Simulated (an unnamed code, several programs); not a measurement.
MgSiSb₂, ordered on the wurtzite lattice (P3m1) with 4 atoms a cell, relaxed with r2SCAN in the unnamed code (plane waves, PAW): the symmetry is P3m1 (No. 156, trigonal); a = 4.378 Å, c = 7.407 Å in the conventional setting, 30.74 Å³ an atom. Mg has 4 Sb at 2.70–2.91 Å; Si has 4 Sb at 2.51–2.73 Å; Sb has 3 Si at 2.73 Å and 1 Mg at 2.91 Å; Sb has 1 Si at 2.51 Å and 3 Mg at 2.70 Å. The cell was then scaled with its shape and fractional coordinates held, which makes it stiffer than a relaxed compression. Simulation only: spin-unpolarised, and no claim that this is the phase found in nature.

```
V (Å³/atom)  E (meV/atom)
     28.898         17.80
     30.742          0.00
     31.665          3.79
     32.587         14.37
```

(1) Pass a cubic E = c₀ + c₁u + c₂u² + c₃u³, with u = V − 30.973 Å³, through these points.

(2) Where is the minimum, and what bulk modulus follows?

(3) Predict the energy and the pressure at the withheld volume, 29.820 Å³.

Results:

(1) c₀ = 0.24, c₁ = +2.110, c₂ = 4.544, c₃ = -0.2653 (meV and Å³).

(2) dE/du = 0 at u = -0.228, so V₀ = 30.75 Å³. B = V₀ d²E/dV² = 30.75 × (2c₂ + 6c₃u) = 30.75 × 9.451 = 291 meV/Å³, and 1 meV/Å³ is 0.16022 GPa: 47 GPa. A third-order Birch-Murnaghan fit to all five points gives 30.74 Å³ and 46 GPa.

(3) With u = -1.153: E ≈ 4.25 meV and P = −dE/dV ≈ +1.51 GPa. The run gives 4.20 meV and, from its stress, +1.50 GPa.

Cost: 5 of the runs behind this (r2SCAN single point; inputs of 4 atoms) needed 12 to 15 s of wall time each (median 13 s), on 2 threads of Arm Neoverse V1. Launch command: `dft run input.yaml --threads 2 --pin off --max-ram 2764MiB --backend cpu --events-out ev --progress --plain --runs-dir out`. The hosts were shared, and the unnamed code was a development build.
